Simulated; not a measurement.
# Cs2Ge: a trial structure relaxed

Aim: relax Cs2Ge from this start, Li2Pt type (P6/mmm, No. 191), and see where it ends.

Computed with an electronic-structure code (DFT PBE, scalar-relativistic, plane waves, PAW, unless a step's input says otherwise).

## 1. Starting point

The structure is hexagonal, space group P6/mmm (No. 191). The conventional cell has a = 5.844 Å, b = 5.844 Å, c = 3.715 Å, α = 90.00°, β = 90.00°, γ = 120.00°. Around Cs (site symmetry -6m2) lie 5 Cs at 3.37 to 3.71 Å and 6 Ge at 3.85 Å. Around Ge (site symmetry 6/mmm) lie 2 Ge at 3.71 Å and 12 Cs at 3.85 Å.

Structure file:

```
Cs Ge
1.0
     5.84379    0.00000    0.00000
    -2.92189    5.06087    0.00000
     0.00000    0.00000    3.71484
Cs Ge
2 1
Direct
  0.33333 0.66667 0.50000
  0.66667 0.33333 0.50000
  0.00000 0.00000 0.00000
```

## 2. Quick check of gap, pressure and forces

File input.yaml:

```yaml
crystal:
  lattice:
    - [5.8437891336, 0.0, 0.0]
    - [-2.9218945668, 5.0608698442, 0.0]
    - [0.0, 0.0, 3.7148415311]
  atoms:
    - { symbol: Cs, position: [0.3333333333, 0.6666666667, 0.5] }
    - { symbol: Cs, position: [0.6666666667, 0.3333333333, 0.5] }
    - { symbol: Ge, position: [0.0, 0.0, 0.0] }
basis:
  ecutwfc: 420
kpoints:
  mp_grid: { grid: [6, 6, 6] }
hamiltonian:
  xc: pbe
scf:
  occupations: { method: gaussian, width: 0.1 }
  lower_state_search: "off"
output:
  forces: true
  stress: true
  eigenvalues: true
```

Launch:

```sh
dft run input.yaml --threads 1 --pin off --max-ram 2560MiB --backend cpu --events-out ev --progress --plain --runs-dir out
```

What it wrote, cut to the lines that bear on the results:

```text
Warning: RAYON_NUM_THREADS=1 ignored (pool sized by the plan → 1); use --threads N
[...]
Pseudopotentials: kind: paw
Pseudopotential: Cs, paw, valence charge 9, recommended cutoff 420 eV (normal), Cs.paw
Pseudopotential: Ge, paw, valence charge 14, recommended cutoff 420 eV (normal), Ge.paw
Functional definition: PBE
[...]
Crystal: 3 atoms, lattice volume = 109.865 Å³
Basis set: ecut = 420 eV, 2161 PW (Γ), exchange–correlation on 80×80×50 points (8 copies of the dense FFT grid, shifted against one another)
Bands: 20, of which v1, the nominal top of the filled ones, is band 16 counted from 1 (15 counted from 0)
Symmetry: 24 space group operations
Space group: P6/mmm (ITA 191), of the structure as read, at distance tolerance 4.8e-5 Å
k-points: 28 of 216
[...]
SCF iter   1: F=—  HF=-15635.306254 eV  |F-HF|=—  |Δ(HF+E_count)|=         —  Δρ=2.98e-3  dr2=2.97e-2  ethr=1.77e-3  ⟨swp⟩=8.5  Hψ=3109  notcnv=0
[...]
SCF iter   8: F=-15635.296514 eV  HF=-15635.296514 eV  |F-HF|=6.73e-11  |Δ(HF+E_count)|=   2.02e-8  Δρ=1.70e-6  dr2=6.95e-9  ethr=3.13e-10  ⟨swp⟩=5.0  Hψ=2293  notcnv=0
[...]
SCF converged after 8 iterations
Free energy (F): -15635.296514 eV
[...]
E sigma→0 (E₀):  -15635.280062 eV
Entropy (-TS):   -0.032902 eV (-10.967 meV/atom)
Fermi energy:    7.607640 eV
[...]
--- Forces (eV/Å), atoms counted from 1 ---
  atom   1  Cs     0.00000000    -0.00000000     0.00000000
  atom   2  Cs     0.00000000     0.00000000     0.00000000
  atom   3  Ge     0.00000000    -0.00000000     0.00000000
[...]
--- Stress (GPa, compression-positive) ---
        4.888371      -0.000000       0.000000
        0.000000       4.888371       0.000000
        0.000000       0.000000       0.654197
  P = ⅓ Tr σ = 3.4770 GPa (34.770 kbar)
--- Band table (eV; the first three rows and the last of 28) ---
  k-point 0: bands = ["-16.0352", "-16.0134", "-16.0134", "-15.9576", "-15.9576", "-15.4744", "-14.7521", "-3.0245", "-3.0245", "-1.3936", "-1.1802", "-1.1802", "-0.7758", "0.2701", "7.5205", "7.5205", "8.7983", "10.9619", "11.0710", "11.1606"]
[...]
```

Run time: 3.3 s. Hardware: 1 thread of Arm Neoverse V2, shared host; peak memory 0.37 GiB.

From the probe: pressure 3.5 GPa, largest force 0.00 eV/Å, gap on this mesh none (metal). By this gap the next run takes a mesh of 12×12×12.

## 3. Relaxing cell and atoms

Edit input.yaml of step 2 so:

```diff
@@ -12,3 +12,3 @@
 kpoints:
-  mp_grid: { grid: [6, 6, 6] }
+  mp_grid: { grid: [12, 12, 12] }
 hamiltonian:
@@ -17,3 +17,2 @@
   occupations: { method: gaussian, width: 0.1 }
-  lower_state_search: "off"
 output:
@@ -22 +21,6 @@
   eigenvalues: true
+relax:
+  adjacent_minimum: "off"
+  f_tol: 0.01
+  max_steps: 80
+  cell: { stress_tol: 0.05 }
```

Launch:

```sh
dft run input.yaml --threads 1 --pin off --max-ram 2560MiB --backend cpu --events-out ev --progress --plain --runs-dir out
```

What it wrote:

```text
Warning: RAYON_NUM_THREADS=1 ignored (pool sized by the plan → 1); use --threads N
Engine: dft, aarch64-unknown-linux-gnu
[... 4 set-up lines as earlier in the session ...]
  parameter kappa = 0.804
  parameter beta = 0.06672455060314922
  exchange = pbe_x(kappa = kappa, mu = beta*pi^2/3)
  correlation = pbe_c(beta = beta)
Crystal: 3 atoms, lattice volume = 109.865 Å³
Basis set: ecut = 420 eV, 2161 PW (Γ), exchange–correlation on 80×80×50 points (8 copies of the dense FFT grid, shifted against one another)
Bands: 20, of which v1, the nominal top of the filled ones, is band 16 counted from 1 (15 counted from 0)
[... 2 set-up lines as earlier in the session ...]
k-points: 133 of 1728
Non-local potential: Cs, projectors of the file, l = 0: 3, l = 1: 2, l = 2: 2, l = 3: 2
Non-local potential: Ge, projectors of the file, l = 0: 2, l = 1: 2, l = 2: 3, l = 3: 1
PAW form: soft (Blöchl's): semilocal exchange-correlation on the pseudo side does not see the compensation charge
PAW one-centre angular grid: Cs, 194 points (default); XC on 64 Gauss nodes
PAW one-centre angular grid: Ge, 590 points (default); XC on 64 Gauss nodes
Initial density: superposition of atomic densities (neutral atoms: chi_scale 0, normalization atom), corrected by the library's trained network
Initial wavefunctions: pseudopotential atomic-orbital guess
Functional: x = pbe(κ = 0.804, μ = 0.2195149727645171), c = pbe(β = 0.06672455060314922)
SCF iter   1: F=—  HF=-15635.288317 eV  |F-HF|=—  |Δ(HF+E_count)|=         —  Δρ=3.89e-3  dr2=5.22e-2  ethr=1.77e-3  ⟨swp⟩=8.5  Hψ=14777  notcnv=0
preconditioner: auto → Kerker (q_TF=auto, 2.221 Å⁻¹)  [metal: Δε(μ)=0.012 eV  Ē_g=9.669 eV  σ=0.100 eV  W_gap=0.07  n_scr=26 (ndim 8)  ℏωp=15.0 eV  f_vac=0.000  D(μ)=6.38/eV (n_scr^D=56)]
SCF iter   2: F=—  HF=-15635.278709 eV  |F-HF|=—  |Δ(HF+E_count)|=   9.61e-3  Δρ=2.57e-3  dr2=2.47e-2  ethr=1.63e-4  ⟨swp⟩=1.0  Hψ=3724  notcnv=0
SCF iter   3: F=—  HF=-15635.271072 eV  |F-HF|=—  |Δ(HF+E_count)|=   7.64e-3  Δρ=7.31e-4  dr2=6.03e-4  ethr=7.72e-5  ⟨swp⟩=2.8  Hψ=4194  notcnv=0
SCF iter   4: F=—  HF=-15635.271201 eV  |F-HF|=—  |Δ(HF+E_count)|=   1.29e-4  Δρ=3.48e-4  dr2=1.46e-4  ethr=1.88e-6  ⟨swp⟩=2.0  Hψ=4817  notcnv=0
SCF iter   5: F=—  HF=-15635.271115 eV  |F-HF|=—  |Δ(HF+E_count)|=   8.59e-5  Δρ=8.37e-5  dr2=9.72e-6  ethr=4.56e-7  ⟨swp⟩=2.0  Hψ=4813  notcnv=0
SCF iter   6: F=—  HF=-15635.271076 eV  |F-HF|=—  |Δ(HF+E_count)|=   3.89e-5  Δρ=2.27e-5  dr2=6.63e-7  ethr=3.04e-8  ⟨swp⟩=2.0  Hψ=4816  notcnv=0
SCF iter   7: F=-15635.271076 eV  HF=-15635.271076 eV  |F-HF|=1.77e-8  |Δ(HF+E_count)|=   5.11e-7  Δρ=3.67e-6  dr2=1.20e-8  ethr=3.13e-10  ⟨swp⟩=6.9  Hψ=12782  notcnv=0
SCF 1 converged in 7 iterations: F = -15635.271076 eV  dr2 = 1.20e-8
relax step   1: F+E_penalty+E_count = -15635.27107632 eV  Δ(F+E_penalty+E_count) = +0.000e0 eV  max|allowed force component| = 1.850e-17 eV/Å  Δτ_max = 0.0000 Å  P = +3.703 GPa  Ω = 109.865 Å³  (7 SCF iters, dr2 threshold 1.00e-7 eV, accepted)
Crystal: 3 atoms, lattice volume = 120.017 Å³
Basis set: ecut = 420 eV, 2323 PW (Γ), exchange–correlation on 80×80×50 points (8 copies of the dense FFT grid, shifted against one another)
Initial density: handed on by an earlier stage of this run
Initial wavefunctions: those handed on with the density
iter 1 solved again at ethr=1.00e-4 eV; its pass at ethr=3.10e-3 eV (dr2=3.20e-2 eV) is discarded
SCF iter   1: F=—  HF=-15635.520966 eV  |F-HF|=—  |Δ(HF+E_count)|=         —  Δρ=3.09e-3  dr2=3.28e-2  ethr=1.00e-4  ⟨swp⟩=1.3  Hψ=16634  notcnv=0
preconditioner: auto → Kerker (q_TF=auto, 2.189 Å⁻¹)  [metal: Δε(μ)=0.009 eV  Ē_g=9.602 eV  σ=0.100 eV  W_gap=0.05  n_scr=26 (ndim 8)  ℏωp=14.4 eV  f_vac=0.000  D(μ)=4.59/eV (n_scr^D=32)]
SCF iter   2: F=—  HF=-15635.514733 eV  |F-HF|=—  |Δ(HF+E_count)|=   6.23e-3  Δρ=1.83e-3  dr2=1.20e-2  ethr=1.00e-4  ⟨swp⟩=2.0  Hψ=2930  notcnv=0
SCF iter   3: F=—  HF=-15635.511999 eV  |F-HF|=—  |Δ(HF+E_count)|=   2.73e-3  Δρ=7.57e-4  dr2=1.17e-3  ethr=3.74e-5  ⟨swp⟩=2.0  Hψ=4807  notcnv=0
SCF iter   4: F=—  HF=-15635.511460 eV  |F-HF|=—  |Δ(HF+E_count)|=   5.39e-4  Δρ=2.96e-4  dr2=2.16e-4  ethr=3.65e-6  ⟨swp⟩=2.0  Hψ=4813  notcnv=0
SCF iter   5: F=—  HF=-15635.511392 eV  |F-HF|=—  |Δ(HF+E_count)|=   6.78e-5  Δρ=7.95e-5  dr2=1.36e-5  ethr=6.75e-7  ⟨swp⟩=2.1  Hψ=3095  notcnv=0
SCF iter   6: F=—  HF=-15635.511392 eV  |F-HF|=—  |Δ(HF+E_count)|=   5.66e-7  Δρ=2.06e-5  dr2=8.39e-7  ethr=4.24e-8  ⟨swp⟩=2.0  Hψ=4823  notcnv=0
SCF iter   7: F=-15635.511392 eV  HF=-15635.511392 eV  |F-HF|=1.33e-8  |Δ(HF+E_count)|=   1.10e-7  Δρ=5.55e-6  dr2=7.40e-8  ethr=9.37e-10  ⟨swp⟩=6.0  Hψ=12148  notcnv=0
SCF 2 converged in 7 iterations: F = -15635.511392 eV  dr2 = 7.40e-8
relax step   2: F+E_penalty+E_count = -15635.51139177 eV  Δ(F+E_penalty+E_count) = -2.403e-1 eV  max|allowed force component| = 3.701e-17 eV/Å  Δτ_max = 0.0000 Å  P = +1.396 GPa  Ω = 120.017 Å³  energy of the carried Pulay correction = -3.069e-4 eV  (7 SCF iters, dr2 threshold 3.00e-7 eV, accepted)
Crystal: 3 atoms, lattice volume = 126.810 Å³
Basis set: ecut = 420 eV, 2485 PW (Γ), exchange–correlation on 80×80×50 points (8 copies of the dense FFT grid, shifted against one another)
iter 1 solved again at ethr=3.74e-5 eV; its pass at ethr=3.10e-3 eV (dr2=1.20e-2 eV) is discarded
SCF iter   1: F=—  HF=-15635.567693 eV  |F-HF|=—  |Δ(HF+E_count)|=         —  Δρ=1.83e-3  dr2=1.24e-2  ethr=3.74e-5  ⟨swp⟩=2.3  Hψ=17079  notcnv=0
preconditioner: auto → Kerker (q_TF=auto, 2.169 Å⁻¹)  [metal: Δε(μ)=0.001 eV  Ē_g=9.578 eV  σ=0.100 eV  W_gap=0.01  n_scr=26 (ndim 8)  ℏωp=14.0 eV  f_vac=0.000  D(μ)=4.37/eV (n_scr^D=32)]
SCF iter   2: F=—  HF=-15635.565360 eV  |F-HF|=—  |Δ(HF+E_count)|=   2.33e-3  Δρ=1.07e-3  dr2=4.33e-3  ethr=3.74e-5  ⟨swp⟩=2.0  Hψ=2921  notcnv=0
SCF iter   3: F=—  HF=-15635.564409 eV  |F-HF|=—  |Δ(HF+E_count)|=   9.51e-4  Δρ=5.01e-4  dr2=4.58e-4  ethr=1.35e-5  ⟨swp⟩=2.0  Hψ=4809  notcnv=0
SCF iter   4: F=—  HF=-15635.564139 eV  |F-HF|=—  |Δ(HF+E_count)|=   2.70e-4  Δρ=1.77e-4  dr2=7.26e-5  ethr=1.43e-6  ⟨swp⟩=2.0  Hψ=4809  notcnv=0
SCF iter   5: F=—  HF=-15635.564111 eV  |F-HF|=—  |Δ(HF+E_count)|=   2.84e-5  Δρ=7.32e-5  dr2=5.82e-6  ethr=2.27e-7  ⟨swp⟩=2.0  Hψ=4748  notcnv=0
SCF iter   6: F=—  HF=-15635.564107 eV  |F-HF|=—  |Δ(HF+E_count)|=   3.29e-6  Δρ=1.18e-5  dr2=3.26e-7  ethr=1.82e-8  ⟨swp⟩=2.0  Hψ=4811  notcnv=0
SCF iter   7: F=-15635.564107 eV  HF=-15635.564107 eV  |F-HF|=1.70e-9  |Δ(HF+E_count)|=   4.98e-8  Δρ=3.45e-6  dr2=3.33e-8  ethr=9.37e-10  ⟨swp⟩=5.4  Hψ=11447  notcnv=0
SCF 3 converged in 7 iterations: F = -15635.564107 eV  dr2 = 3.33e-8
relax step   3: F+E_penalty+E_count = -15635.56410729 eV  Δ(F+E_penalty+E_count) = -5.272e-2 eV  max|allowed force component| = 2.082e-17 eV/Å  Δτ_max = 0.0000 Å  P = +0.402 GPa  Ω = 126.810 Å³  energy of the carried Pulay correction = -4.977e-4 eV  (7 SCF iters, dr2 threshold 3.00e-7 eV, accepted)
[... 11 lines left out ...]
relax step   4: F+E_penalty+E_count = -15635.56863706 eV  Δ(F+E_penalty+E_count) = -4.530e-3 eV  max|allowed force component| = 2.005e-17 eV/Å  Δτ_max = 0.0000 Å  P = +0.103 GPa  Ω = 129.599 Å³  energy of the carried Pulay correction = -5.727e-4 eV  (6 SCF iters, dr2 threshold 3.00e-7 eV, accepted)
[... 11 lines left out ...]
relax step   5: F+E_penalty+E_count = -15635.56912522 eV  Δ(F+E_penalty+E_count) = -4.882e-4 eV  max|allowed force component| = 1.927e-17 eV/Å  Δτ_max = 0.0000 Å  P = +0.020 GPa  Ω = 130.681 Å³  energy of the carried Pulay correction = -6.013e-4 eV  (6 SCF iters, dr2 threshold 6.35e-8 eV, accepted)
[... 14 lines left out ...]
relax step   6: F+E_penalty+E_count = -15635.57250403 eV  Δ(F+E_penalty+E_count) = -3.379e-3 eV  max|allowed force component| = 2.313e-17 eV/Å  Δτ_max = 0.0000 Å  P = +0.080 GPa  Ω = 130.681 Å³  stress off target by 9.54e-2 GPa  SCF on the basis re-selected at this cell (its energy is not comparable with the rows above)  (9 SCF iters)
[... 11 lines left out ...]
relax step   7: F+E_penalty+E_count = -15635.57271919 eV  Δ(F+E_penalty+E_count) = -2.152e-4 eV  max|allowed force component| = 3.392e-17 eV/Å  Δτ_max = 0.0000 Å  P = +0.011 GPa  Ω = 131.523 Å³  energy of the carried Pulay correction = -2.437e-5 eV  (6 SCF iters, dr2 threshold 2.27e-8 eV, accepted)
iter 1 solved again at ethr=2.25e-6 eV; its pass at ethr=3.10e-3 eV (dr2=7.21e-4 eV) is discarded
SCF iter   1: F=—  HF=-15635.572194 eV  |F-HF|=—  |Δ(HF+E_count)|=         —  Δρ=1.41e-4  dr2=6.37e-7  ethr=2.25e-6  ⟨swp⟩=2.7  Hψ=20540  notcnv=0
eigensolver tolerance schedule: the retry pair's looser diagonalisation over-reported the residual by 1129.99 of it (diagonalisation noise at 4.61 of the residual, at the tolerance the schedule requests for it); recorded, not acted on — ethr = c·dr2/N_el stays at c = 1.0e-1
preconditioner: auto → Kerker (q_TF=auto, 2.156 Å⁻¹)  [metal: Δε(μ)=0.014 eV  Ē_g=9.547 eV  σ=0.100 eV  W_gap=0.08  n_scr=26 (ndim 8)  ℏωp=13.7 eV  f_vac=0.000  D(μ)=4.55/eV (n_scr^D=32)]
SCF iter   2: F=—  HF=-15635.572595 eV  |F-HF|=—  |Δ(HF+E_count)|=   4.01e-4  Δρ=7.11e-5  dr2=1.44e-7  ethr=1.99e-9  ⟨swp⟩=2.5  Hψ=5266  notcnv=0
SCF iter   3: F=—  HF=-15635.572739 eV  |F-HF|=—  |Δ(HF+E_count)|=   1.45e-4  Δρ=1.04e-5  dr2=1.02e-8  ethr=4.49e-10  ⟨swp⟩=2.0  Hψ=4810  notcnv=0
SCF iter   4: F=—  HF=-15635.572742 eV  |F-HF|=—  |Δ(HF+E_count)|=   2.82e-6  Δρ=2.10e-6  dr2=7.04e-10  ethr=3.20e-11  ⟨swp⟩=2.0  Hψ=4804  notcnv=0
SCF iter   5: F=—  HF=-15635.572742 eV  |F-HF|=—  |Δ(HF+E_count)|=   1.23e-7  Δρ=2.22e-7  dr2=1.14e-10  ethr=2.20e-12  ⟨swp⟩=2.0  Hψ=4811  notcnv=0
SCF iter   6: F=-15635.572742 eV  HF=-15635.572742 eV  |F-HF|=3.64e-12  |Δ(HF+E_count)|=  8.19e-11  Δρ=5.43e-8  dr2=7.51e-12  ethr=1.00e-12  ⟨swp⟩=6.4  Hψ=12684  notcnv=0
SCF 8 converged in 6 iterations: F = -15635.572742 eV  dr2 = 7.51e-12
relax step   8: F+E_penalty+E_count = -15635.57274236 eV  Δ(F+E_penalty+E_count) = -2.317e-5 eV  max|allowed force component| = 3.547e-17 eV/Å  Δτ_max = 0.0000 Å  P = +0.010 GPa  Ω = 131.523 Å³  stress off target by 1.18e-2 GPa  SCF on the basis re-selected at this cell (its energy is not comparable with the rows above)  (6 SCF iters)
basis re-selected at this cell: Δ(F+E_penalty+E_count) = -2.317e-5 eV, ΔP = -0.001 GPa vs the last step (what re-selecting the basis moved, of the pressure what is left beyond the Pulay correction that the steps carried, after the strain that the cell walked since its last selection, with what the two solves' SCF thresholds leave and, on support functions, any second-order correction that the steps lacked; it is no measure of the basis error at this ecutwfc). This SCF's stress stands 1.18e-2 GPa from its target on what of the cell is left free (relax.cell.stress_tol is 5.00e-2 GPa) and its largest allowed force component is 3.55e-17 eV/Å (relax.f_tol is 1.00e-2 eV/Å): within both
SCF converged after 6 iterations
Free energy (F): -15635.572742 eV
Harris-Foulkes:  -15635.572742 eV  (|F-HF|=3.64e-12)
Internal energy: -15635.549996 eV  (E = F + TS)
E sigma→0 (E₀):  -15635.561369 eV
Entropy (-TS):   -0.022746 eV (-7.582 meV/atom)
Fermi energy:    6.097819 eV
--- Per-component energies (eV) ---
  E_band       = -267.788904
  E_kinetic    = 394.391041
  E_local      = -3277.405001  (includes V_loc(G=0)·N_el)
  E_nonlocal   = 475.622350
  E_hartree    = 1402.380270
  E_xc         = -422.998189
  E_vxc        = -315.925580  (∫ρ·V_xc dr)
  E_paw        = -12150.478802  (= ΣΔE_a)
  E_vpaw       = -349.232630  (= ΣTr[D̂ρ^β])
  E_aug_tail   = 0.000311  (compensation charges beyond the density's cutoff)
  E_ewald      = -2057.061976
  E_smearing   = -0.022746  (= −TS)
  E_closure    = -0.000000  (closes the sum)
  Σ components = -15635.572742   (vs F -15635.572742, Δ=0.00e0)
--- Forces (eV/Å), atoms counted from 1 ---
  atom   1  Cs     0.00000000     0.00000000     0.00000000
  atom   2  Cs    -0.00000000    -0.00000000    -0.00000000
  atom   3  Ge     0.00000000    -0.00000000     0.00000000
  max |Σ_I F_I| component: 4.63e-18 eV/Å
--- Stress (GPa, compression-positive) ---
        0.011824       0.000000      -0.000000
       -0.000000       0.011824      -0.000000
       -0.000000      -0.000000       0.006265
  P = ⅓ Tr σ = 0.0100 GPa (0.100 kbar)
--- Band table (eV; the first three rows and the last of 133) ---
  k-point 0: bands = ["-17.7128", "-17.6833", "-17.6833", "-17.6096", "-17.6096", "-17.1377", "-16.8190", "-4.4183", "-4.4183", "-3.3011", "-3.3011", "-3.1245", "-2.8336", "-1.1441", "5.7443", "5.7443", "6.9369", "8.5506", "8.8587", "9.5345"]
  k-point 1: bands = ["-17.7121", "-17.6835", "-17.6835", "-17.6096", "-17.6096", "-17.1246", "-16.8067", "-4.4005", "-4.4005", "-3.2860", "-3.2860", "-3.2746", "-2.9580", "-1.0818", "5.7833", "5.7833", "7.1805", "8.2946", "9.1671", "9.4702"]
  k-point 2: bands = ["-17.7102", "-17.6840", "-17.6840", "-17.6096", "-17.6096", "-17.0884", "-16.7727", "-4.3510", "-4.3510", "-3.6506", "-3.2793", "-3.2441", "-3.2441", "-0.9143", "5.8939", "5.8939", "7.3524", "7.9917", "9.0808", "9.0808"]
  k-point 132: bands = ["-17.7025", "-17.6863", "-17.6863", "-17.6093", "-17.6093", "-16.7841", "-16.7841", "-4.6414", "-4.6414", "-4.2993", "-3.6113", "-3.6113", "-2.8551", "-0.2398", "5.0870", "6.1473", "6.1473", "7.2668", "9.7292", "9.7292"]
--- Relaxed structure (6 steps of the walk, 6 accepted, 2 SCFs on fresh bases) ---
  F+E_penalty+E_count = -15635.57274236 eV   max|allowed force component| = 3.547e-17 eV/Å   (the final SCF, on the basis selected at the relaxed cell)
  cell:  # Å, volume = 131.5231 Å³
    - [6.39097280422564, 0.0, 0.0]
    - [-3.19548640211282, 5.534744803354877, 0.0]
    - [0.0, 0.0, 3.7182401892562735]
  atoms:
    - { symbol: Cs, position: [0.33333333333333326, 0.6666666666666665, 0.5] }
    - { symbol: Cs, position: [0.6666666666666666, 0.33333333333333326, 0.5] }
    - { symbol: Ge, position: [-5.932253022966019e-36, -2.1934660540837396e-35, 0.0] }
```

Wall time 2.1 min (1 thread of Arm Neoverse V2, shared host); peak memory 0.59 GiB.

Relaxation path:

| step | energy from step 1 (eV/cell) | largest force component (eV/Å) | pressure (GPa) | volume (Å³) |
| --- | --- | --- | --- | --- |
| 1 | 0.0000 | 0.0000 | 3.70 | 109.87 |
| 2 | -0.2403 | 0.0000 | 1.40 | 120.02 |
| 3 | -0.2930 | 0.0000 | 0.40 | 126.81 |
| 4 | -0.2976 | 0.0000 | 0.10 | 129.60 |
| 5 | -0.2980 | 0.0000 | 0.02 | 130.68 |
| 6 | -0.3014 | 0.0000 | 0.08 | 130.68 |
| 7 | -0.3016 | 0.0000 | 0.01 | 131.52 |
| 8 | -0.3017 | 0.0000 | 0.01 | 131.52 |

Step 1 is the start. Steps 6, 8 each repeat the geometry before them on a plane-wave basis chosen anew, so the energy can jump there without any move.

|  | before | after | change |
| --- | --- | --- | --- |
| a (Å) | 5.844 | 6.391 | +9.4 % |
| b (Å) | 5.844 | 6.391 | +9.4 % |
| c (Å) | 3.715 | 3.718 | +0.1 % |
| volume (Å³/atom) | 36.62 | 43.84 | +19.7 % |
| shortest distance (Å) | 3.374 | 3.690 | +9.4 % |
| space group (0.01 Å) | P6/mmm | P6/mmm | same |

The run keeps the 24 symmetry operations of the start, so it could not have lowered the symmetry.

(Continued in part 2 of 2.)
